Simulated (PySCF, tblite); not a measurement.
**C₄H₁₁GeNSi: geometry, infrared bands and NMR shifts**

Aim: predict the infrared bands and NMR shifts of C₄H₁₁GeNSi (`C=C=C[SiH2][GeH2][NH]C`).

Programs: tblite 0.8.0 and PySCF 2.14.0, with density-fitted response routines of our own. Each step states its level of theory. These are calculated values for one molecule in the gas phase, unless marked as measured. Atoms count from 0, in the outputs and in this text.

## 1. The starting structure

18 atoms, charge 0, multiplicity 1; geometry from: force field or distance geometry start.

Bonds of the start (Å): C0–C1 1.32, C1–C2 1.29, C2–Si3 1.81, Si3–Ge4 2.33, Ge4–N5 1.84, N5–C6 1.46, C0–H7 1.07, C0–H8 1.05, C2–H9 1.08, Si3–H10 1.48, Si3–H11 1.47, Ge4–H12 1.53, Ge4–H13 1.54, N5–H14 1.02, C6–H15 1.12, C6–H16 1.10, C6–H17 1.12.

## 2. Optimising the geometry with GFN2-xTB

Job settings and geometry (Å):

```
{"job": {"kind": "relax", "xc": "GFN2-xTB", "basis": "xTB"}, "charge": 0, "multiplicity": 1}
C      4.445400    -0.089200     0.425400
C      3.225100     0.392000     0.257100
C      2.026300     0.837400     0.120200
Si     0.669200    -0.267000     0.586400
Ge    -1.142400     0.261800    -0.774000
N     -2.515400    -0.902100    -0.408000
C     -3.579300    -0.133700     0.223300
H      4.841300    -0.611400    -0.421800
H      4.902500     0.081800     1.356500
H      1.919700     1.834700    -0.272300
H      0.289900    -0.120600     2.007200
H      0.911200    -1.697300     0.366300
H     -0.676100     0.207400    -2.227800
H     -1.529800     1.713900    -0.430900
H     -2.266000    -1.714200     0.159700
H     -4.361200    -0.784100     0.686000
H     -4.052600     0.536800    -0.514200
H     -3.116600     0.460000     1.055000
```

Command:

```
OMP_NUM_THREADS=1 python probes_run.py task.json out
```

One launch serves the whole session: the jobs run in the order shown.

The log of the run:

```text
step      E/eV     max force
  0    -561.69345    2.874
  1    -561.79954    4.475
  2    -561.90313    1.668
  3    -561.95467    0.524
  4    -562.01291    0.588
  5    -562.07485    0.953
  6    -562.11020    0.705
  7    -562.13921    0.381
  8    -562.16119    0.459
  9    -562.18150    0.499
 10    -562.19539    0.269
 11    -562.20457    0.227
 12    -562.21266    0.204
 13    -562.22013    0.253
 14    -562.22605    0.176
 15    -562.23078    0.160
 16    -562.23579    0.251
 17    -562.24237    0.281
 18    -562.25008    0.266
 19    -562.25666    0.174
 20    -562.26101    0.151
 21    -562.26451    0.180
 22    -562.26833    0.227
 23    -562.27266    0.188
 24    -562.27713    0.176
 25    -562.28117    0.157
 26    -562.28431    0.131
 27    -562.28662    0.107
 28    -562.28850    0.097
 29    -562.29007    0.082
 30    -562.29142    0.084
 31    -562.29262    0.073
 32    -562.29372    0.077
 33    -562.29480    0.073
 34    -562.29601    0.099
 35    -562.29749    0.105
 36    -562.29929    0.104
 37    -562.30133    0.126
 38    -562.30347    0.126
 39    -562.30578    0.126
 40    -562.30826    0.149
 41    -562.31028    0.115
 42    -562.31141    0.065
 43    -562.31205    0.063
 44    -562.31272    0.068
 45    -562.31362    0.096
 46    -562.31465    0.104
 47    -562.31579    0.077
 48    -562.31685    0.068
 49    -562.31779    0.085
 50    -562.31955    0.120
 51    -562.32164    0.115
 52    -562.32275    0.125
 53    -562.32474    0.091
 54    -562.32563    0.091
 55    -562.32694    0.085
 56    -562.32828    0.113
 57    -562.33042    0.127
 58    -562.33237    0.117
 59    -562.33460    0.129
 60    -562.33631    0.121
 61    -562.33799    0.136
 62    -562.33853    0.161
 63    -562.34002    0.076
 64    -562.34049    0.048
 65    -562.34120    0.058
 66    -562.34165    0.076
 67    -562.34289    0.092
 68    -562.34393    0.078
 69    -562.34505    0.069
 70    -562.34600    0.072
 71    -562.34695    0.106
 72    -562.34846    0.116
 73    -562.34958    0.102
 74    -562.35140    0.064
 75    -562.35282    0.137
 76    -562.35389    0.132
 77    -562.35582    0.091
 78    -562.35856    0.109
 79    -562.36064    0.158
 80    -562.35986    0.291
 81    -562.36632    0.204
 82    -562.36883    0.127
 83    -562.37179    0.160
 84    -562.37298    0.121
 85    -562.37547    0.100
 86    -562.37753    0.129
 87    -562.37979    0.102
 88    -562.38108    0.190
 89    -562.38255    0.095
 90    -562.38368    0.058
 91    -562.38460    0.056
 92    -562.38532    0.062
 93    -562.38641    0.073
 94    -562.38759    0.095
 95    -562.38913    0.106
 96    -562.39089    0.114
 97    -562.39280    0.102
 98    -562.39448    0.079
 99    -562.39571    0.074
100    -562.39672    0.080
101    -562.39765    0.080
102    -562.39852    0.075
103    -562.39931    0.062
104    -562.40005    0.064
105    -562.40079    0.059
106    -562.40151    0.071
107    -562.40198    0.127
108    -562.40234    0.057
109    -562.40258    0.039
110    -562.40286    0.037
111    -562.40315    0.044
112    -562.40358    0.046
113    -562.40392    0.047
114    -562.40429    0.060
115    -562.40467    0.070
116    -562.40515    0.067
117    -562.40570    0.055
118    -562.40623    0.055
119    -562.40658    0.034
120    -562.40677    0.030
121    -562.40692    0.031
122    -562.40712    0.034
123    -562.40741    0.043
124    -562.40781    0.048
125    -562.40824    0.045
126    -562.40863    0.044
127    -562.40893    0.046
128    -562.40920    0.042
129    -562.40946    0.038
130    -562.40973    0.034
131    -562.40993    0.030
132    -562.41011    0.033
133    -562.41029    0.043
134    -562.41053    0.040
135    -562.41086    0.038
136    -562.41130    0.052
137    -562.41180    0.067
138    -562.41230    0.063
139    -562.41276    0.056
140    -562.41311    0.046
141    -562.41332    0.033
142    -562.41348    0.033
143    -562.41366    0.034
144    -562.41390    0.044
145    -562.41418    0.047
146    -562.41441    0.038
147    -562.41454    0.019
148    -562.41459    0.019
149    -562.41461    0.011
150    -562.41463    0.008
```

Hardware: 1 thread of Arm Neoverse V1, shared host.

Along the way: (not every step is listed)

| step | energy from step 0 (eV) | largest force (eV/Å) |
| --- | --- | --- |
| 0 | 0.0000 | 2.8738 |
| 1 | -0.1061 | 4.4751 |
| 2 | -0.2097 | 1.6679 |
| 3 | -0.2612 | 0.5243 |
| 4 | -0.3195 | 0.5880 |
| 5 | -0.3814 | 0.9530 |
| 6 | -0.4167 | 0.7050 |
| 7 | -0.4458 | 0.3815 |
| 8 | -0.4677 | 0.4592 |
| 21 | -0.5711 | 0.1795 |
| 34 | -0.6026 | 0.0993 |
| 47 | -0.6223 | 0.0771 |
| 60 | -0.6429 | 0.1206 |
| 73 | -0.6561 | 0.1020 |
| 86 | -0.6841 | 0.1294 |
| 99 | -0.7023 | 0.0736 |
| 112 | -0.7101 | 0.0465 |
| 125 | -0.7148 | 0.0454 |
| 138 | -0.7188 | 0.0628 |
| 145 | -0.7207 | 0.0472 |
| 146 | -0.7210 | 0.0378 |
| 147 | -0.7211 | 0.0192 |
| 148 | -0.7211 | 0.0194 |
| 149 | -0.7212 | 0.0112 |
| 150 | -0.7212 | 0.0083 |

Distances of close pairs at the start and the end, largest changes first:

| bond | before (Å) | after (Å) | change (Å) |
| --- | --- | --- | --- |
| C2–Si3 | 1.811 | 1.882 | +0.072 |
| Si3–Ge4 | 2.326 | 2.365 | +0.038 |
| C0–C1 | 1.323 | 1.294 | -0.028 |
| C0–H8 | 1.051 | 1.078 | +0.027 |
| C6–H15 | 1.117 | 1.092 | -0.025 |
| C6–H17 | 1.122 | 1.097 | -0.024 |
| Ge4–H13 | 1.542 | 1.519 | -0.023 |
| Ge4–H12 | 1.528 | 1.513 | -0.015 |

The final coordinates are the input of the step that follows.

## 3. Infrared spectrum with GFN2-xTB

Job settings and geometry (Å):

```
{"job": {"kind": "ir", "xc": "GFN2-xTB", "basis": "xTB"}, "charge": 0, "multiplicity": 1}
C      4.460748    -0.039322     0.342933
C      3.264060     0.453544     0.322451
C      2.045222     0.892905     0.312689
Si     0.547496    -0.170699     0.724058
Ge    -1.050158     0.063226    -1.003561
N     -2.734846    -0.577912    -0.669304
C     -3.448666    -0.133975     0.513371
H      4.908330    -0.481374    -0.532316
H      5.069597    -0.011539     1.231919
H      1.854253     1.926111     0.049016
H     -0.028310     0.310562     1.992083
H      0.952092    -1.567696     0.919117
H     -0.744527    -0.588806    -2.333815
H     -1.339926     1.513080    -1.351934
H     -2.830082    -1.579608    -0.776042
H     -4.512725    -0.358199     0.412073
H     -3.332921     0.946172     0.597325
H     -3.088395    -0.590152     1.444000
```

The log of the run:

```text
mode    cm-1     km/mol
  1       7.6      0.04
  2      20.9      0.42
  3      54.7      0.54
  4      85.7      3.15
  5     129.0      3.59
  6     136.1      0.73
  7     195.8      3.90
  8     230.6      2.10
  9     312.0     16.93
 10     314.9     35.04
 11     332.8      1.19
 12     382.4      4.03
 13     434.0      6.68
 14     458.9      6.98
 15     516.6    222.58
 16     568.9     23.84
 17     619.6     49.38
 18     646.1    761.05
 19     689.7     23.67
 20     716.5     33.52
 21     736.4     26.45
 22     782.6    378.32
 23     824.9     19.51
 24     828.8      8.77
 25     843.2    146.82
 26     951.9      0.84
 27    1049.2     27.83
 28    1097.0     42.55
 29    1099.6      3.28
 30    1116.8     17.98
 31    1251.3     33.85
 32    1333.6     18.70
 33    1415.5      3.84
 34    1421.9      3.53
 35    1491.9      5.65
 36    1504.5      2.46
 37    1837.9    467.61
 38    1923.7    559.41
 39    2069.0    438.34
 40    2162.6    347.67
 41    2213.7    311.05
 42    2878.9     75.96
 43    2966.4     76.38
 44    2999.9     33.09
 45    3004.9     22.57
 46    3078.3     14.11
 47    3085.9     12.46
 48    3389.5     10.64
```

Which atoms move in the most intense modes:

| cm⁻¹ | km/mol | atoms |
| --- | --- | --- |
| 517 | 222.6 | N5 53 %, H14 19 %, Ge4 14 % |
| 646 | 761.0 | H12 29 %, H10 29 %, H11 17 %, H13 12 % |
| 783 | 378.3 | H10 42 %, H11 39 % |
| 1838 | 467.6 | H13 74 %, H12 25 % |
| 1924 | 559.4 | H12 74 %, H13 25 % |
| 2069 | 438.3 | C1 68 %, C0 15 %, C2 15 % |
| 2163 | 347.7 | H10 96 % |
| 2214 | 311.1 | H11 96 % |

## 4. NMR shieldings: PBE0/pcSseg-1

The job, as its differences from that of step 3:

```diff
@@ -1,2 +1,2 @@
-{"job": {"kind": "ir", "xc": "GFN2-xTB", "basis": "xTB"}, "charge": 0, "multiplicity": 1}
+{"job": {"kind": "nmr", "xc": "PBE0", "basis": "pcSseg-1"}, "charge": 0, "multiplicity": 1}
 C      4.460748    -0.039322     0.342933
```

Method: GIAO PBE0/pcSseg-1 NMR shielding, non-relativistic, gas phase.

The log of the run:

```text
coarse grid: 66864 points
cycle   1  E = -2579.2376164081  dE = -7.532e-02  |g| = 9.451e-01  |ddm| = 4.062e+00
cycle   2  E = -2579.1786400677  dE =  5.898e-02  |g| = 1.040e+00  |ddm| = 1.196e+00
cycle   3  E = -2579.3211721185  dE = -1.425e-01  |g| = 1.743e-01  |ddm| = 8.469e-01
cycle   4  E = -2579.3270859204  dE = -5.914e-03  |g| = 6.206e-02  |ddm| = 1.820e-01
cycle   5  E = -2579.3278092326  dE = -7.233e-04  |g| = 1.125e-02  |ddm| = 5.992e-02
cycle   6  E = -2579.3278342669  dE = -2.503e-05  |g| = 4.873e-03  |ddm| = 1.302e-02
cycle   7  E = -2579.3278405255  dE = -6.259e-06  |g| = 1.177e-03  |ddm| = 4.961e-03
final grid: 139880 points
cycle   8  E = -2579.3278394250  dE =  4.548e-07  |g| = 1.818e-03  |ddm| = 3.794e-03
cycle   9  E = -2579.3278376850  dE =  1.740e-06  |g| = 3.133e-03  |ddm| = 4.381e-03
cycle  10  E = -2579.3278403000  dE = -2.615e-06  |g| = 2.409e-04  |ddm| = 2.675e-03
cycle  11  E = -2579.3278403124  dE = -1.237e-08  |g| = 3.873e-05  |ddm| = 2.390e-04
cycle  12  E = -2579.3278403126  dE = -2.560e-10  |g| = 6.780e-06  |ddm| = 3.771e-05
converged SCF energy = -2579.3278403126

GIAO shielding tensors (ppm)
atom      isotropic    diamagn.    paramagn.     s11        s22        s33       span
  0 C      116.740     261.250    -144.510     30.867    149.080    170.273    139.406
  1 C      -38.097     260.922    -299.019    -75.347    -68.932     29.988    105.334
  2 C      113.410     268.067    -154.658     26.466    138.963    174.800    148.334
  3 Si     427.900     882.764    -454.864    390.849    418.307    474.544     83.694
  4 Ge    1463.169    2760.638   -1297.470   1298.692   1419.676   1671.137    372.445
  5 N      259.443     325.776     -66.333    222.185    246.710    309.434     87.250
  6 C      149.783     244.416     -94.634    126.909    137.064    185.376     58.467
  7 H       27.161      30.541      -3.380     24.876     25.688     30.918      6.042
  8 H       27.147      27.329      -0.183     24.896     25.588     30.955      6.059
  9 H       26.969      30.258      -3.289     23.541     28.181     29.184      5.643
 10 H       26.984      30.540      -3.555     22.825     26.527     31.601      8.776
 11 H       27.477      31.514      -4.037     23.974     26.335     32.121      8.147
 12 H       27.004      31.499      -4.495     20.147     23.077     37.788     17.641
 13 H       27.068      31.485      -4.417     19.899     23.594     37.712     17.813
 14 H       32.551      34.396      -1.845     22.220     31.414     44.018     21.798
 15 H       28.684      26.490       2.194     23.431     26.146     36.474     13.043
 16 H       29.319      29.840      -0.521     25.268     27.290     35.399     10.131
 17 H       28.843      30.336      -1.493     23.530     27.304     35.695     12.165
```

Wall time 43 s (1 thread of Arm Neoverse V1, shared host); peak memory 0.86 GiB.

The references, computed at this level on geometries of the same kind, shield at (ppm): 1H TMS 31.72, 13C TMS 186.9, 29Si TMS 349.2, 15N NH3 267.7, 73Ge GeMe4 1331. Their shielding less the atom's gives the shift. The references are single molecules in the gas phase, so shifts against H2O, NH3, PH3, H3PO4 or CFCl3 are not on the usual liquid scales and can be off by tens of ppm. Atoms listed in one row are averaged.

| atoms | environment | σ (ppm) | δ (ppm) |
| --- | --- | --- | --- |
| C1 | central carbon of an allene | -38.1 | 225.0 |
| C2 | terminal carbon of a cumulated C=C=C unit | 113.4 | 73.5 |
| C0 | terminal carbon of a cumulated C=C=C unit | 116.7 | 70.2 |
| C6 | methyl carbon bonded to N | 149.8 | 37.1 |
| H9 | hydrogen on a terminal carbon of a cumulated C=C=C unit | 26.97 | 4.75 |
| H12, H13 | hydrogen on a germanium bonded to N, Si | 27.04 | 4.68 |
| H7, H8 | hydrogen on a terminal carbon of a cumulated C=C=C unit | 27.15 | 4.56 |
| H10, H11 | hydrogen on a silicon bonded to C, Ge | 27.23 | 4.49 |
| H15, H16, H17 | hydrogen on a methyl carbon bonded to N | 28.95 | 2.77 |
| H14 | hydrogen on a nitrogen bonded to C, Ge | 32.55 | -0.83 |
| Si3 | silicon bonded to C, Ge, 2 H | 427.9 | -78.7 |
| Ge4 | germanium bonded to N, Si, 2 H | 1463 | -132 |
| N5 | nitrogen bonded to C, Ge, H | 259.4 | 8.3 |

The run also stored atomic charges by several schemes (e):

| atoms | Mulliken | IAO | Hirshfeld | ESP fit |
| --- | --- | --- | --- | --- |
| C0 | -0.17 | -0.39 | -0.12 | -0.65 |
| C1 | -0.15 | 0.07 | 0.02 | 0.30 |
| C2 | -0.46 | -0.48 | -0.16 | -0.59 |
| Si3 | 0.57 | 0.47 | 0.24 | 0.57 |
| Ge4 | 0.17 | 0.47 | 0.27 | 0.13 |
| N5 | -0.72 | -0.63 | -0.25 | -0.62 |
| C6 | -0.10 | -0.30 | -0.08 | -0.10 |

Mayer bond orders: C0–C1 2.06, C1–C2 1.99, C2–Si3 0.84, Si3–Ge4 0.86, Ge4–N5 0.90, N5–C6 0.97.

## 5. Summary of results

```
                                                              quantity                                    value
                             strongest single infrared mode (GFN2-xTB)                     646 cm⁻¹, 761 km/mol
                                          zero-point energy (GFN2-xTB)                            80.4 kcal/mol
                                13C shifts against TMS (PBE0/pcSseg-1)              225.0, 73.5, 70.2, 37.1 ppm
1H shifts against TMS (PBE0/pcSseg-1, means over atoms taken as alike)  4.75, 4.68, 4.56, 4.49, 2.77, -0.83 ppm
                               29Si shifts against TMS (PBE0/pcSseg-1)                                -78.7 ppm
                             73Ge shifts against GeMe4 (PBE0/pcSseg-1)                                 -132 ppm
                                15N shifts against NH3 (PBE0/pcSseg-1)                                  8.3 ppm
```

**Reading.** Relaxing lowered the energy by 0.721 eV in 150 steps; the close pair that moved most is C2–Si3, from 1.811 to 1.882 Å. No mode is imaginary among the 48: a minimum at this level. The strongest single mode, at 646 cm⁻¹, is carried by H12, H10, H11, H13. Unscaled tight-binding wavenumbers are off by several per cent, some by more. Its intensities can rank the bands wrongly. C1 (central carbon of an allene) lies farthest downfield among carbon, at 225.0 ppm; the central sp carbon of an allene is among the most deshielded carbons of hydrocarbons. At PBE0/pcSseg-1: The largest span, 372 ppm, is at Ge4, where the paramagnetic term is -1297 ppm. Spin-orbit coupling is left out, which matters for shieldings and couplings at and beside the heavy atoms.
